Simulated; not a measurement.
# LuSb: the cost of one run

Program: an electronic-structure code. Level of theory: DFT PBE, scalar-relativistic, plane waves, PAW. These are calculated values, not measurements.

### 1 The starting structure

It takes space group I4_1/amd (No. 141, tetragonal). Conventional cell: a = 3.776 Å, b = 3.776 Å, c = 12.915 Å, α = 90.00°, β = 90.00°, γ = 90.00°. Lu (site symmetry -4m2) has 4 Sb at 2.67 Å as nearest neighbours. Sb (site symmetry -4m2) is surrounded by 4 Lu at 2.67 Å.

Structure file:

```cif
data_structure
_symmetry_space_group_name_H-M 'I4_1/amd:1'
_symmetry_Int_Tables_number 141
_cell_length_a 3.7758
_cell_length_b 3.7758
_cell_length_c 12.9147
_cell_angle_alpha 90.000
_cell_angle_beta 90.000
_cell_angle_gamma 90.000
_cell_volume 184.12
loop_
_atom_site_label
_atom_site_type_symbol
_atom_site_symmetry_multiplicity
_atom_site_Wyckoff_symbol
_atom_site_fract_x
_atom_site_fract_y
_atom_site_fract_z
_atom_site_occupancy
Lu1 Lu 4 a 0.00000 0.00000 0.00000 1
Sb1 Sb 4 b 0.50000 0.50000 0.00000 1
```

A structure generator made this guess: species swapped into a database cell of TaP (I4_1/amd, No. 141), with Lu on the Ta sites and Sb on the P sites. Its size is a rough estimate.

### 2 A first look at the guess

The input, input.yaml:

```yaml
crystal:
  lattice:
    - [-1.88787538, 1.88787538, 6.45732784]
    - [1.88787538, -1.88787538, 6.45732784]
    - [1.88787538, 1.88787538, -6.45732784]
  atoms:
    - { symbol: Lu, position: [0.0, 0.0, 0.0] }
    - { symbol: Lu, position: [0.75, 0.25, 0.5] }
    - { symbol: Sb, position: [0.5, 0.5, 0.0] }
    - { symbol: Sb, position: [0.25, 0.75, 0.5] }
basis:
  ecutwfc: 420
kpoints:
  mp_grid: { grid: [6, 6, 6] }
hamiltonian:
  xc: pbe
scf:
  occupations: { method: gaussian, width: 0.1 }
  lower_state_search: "off"
output:
  forces: true
  stress: true
  eigenvalues: true
```

Run with:

```bash
> dft run input.yaml --threads 1 --pin off --max-ram 2560MiB --backend cpu --events-out ev --progress --plain --runs-dir out
```

What time and memory should one allow on 1 thread of Arm Neoverse V1, shared host?

About 11 s, with a peak of 0.41 GiB.
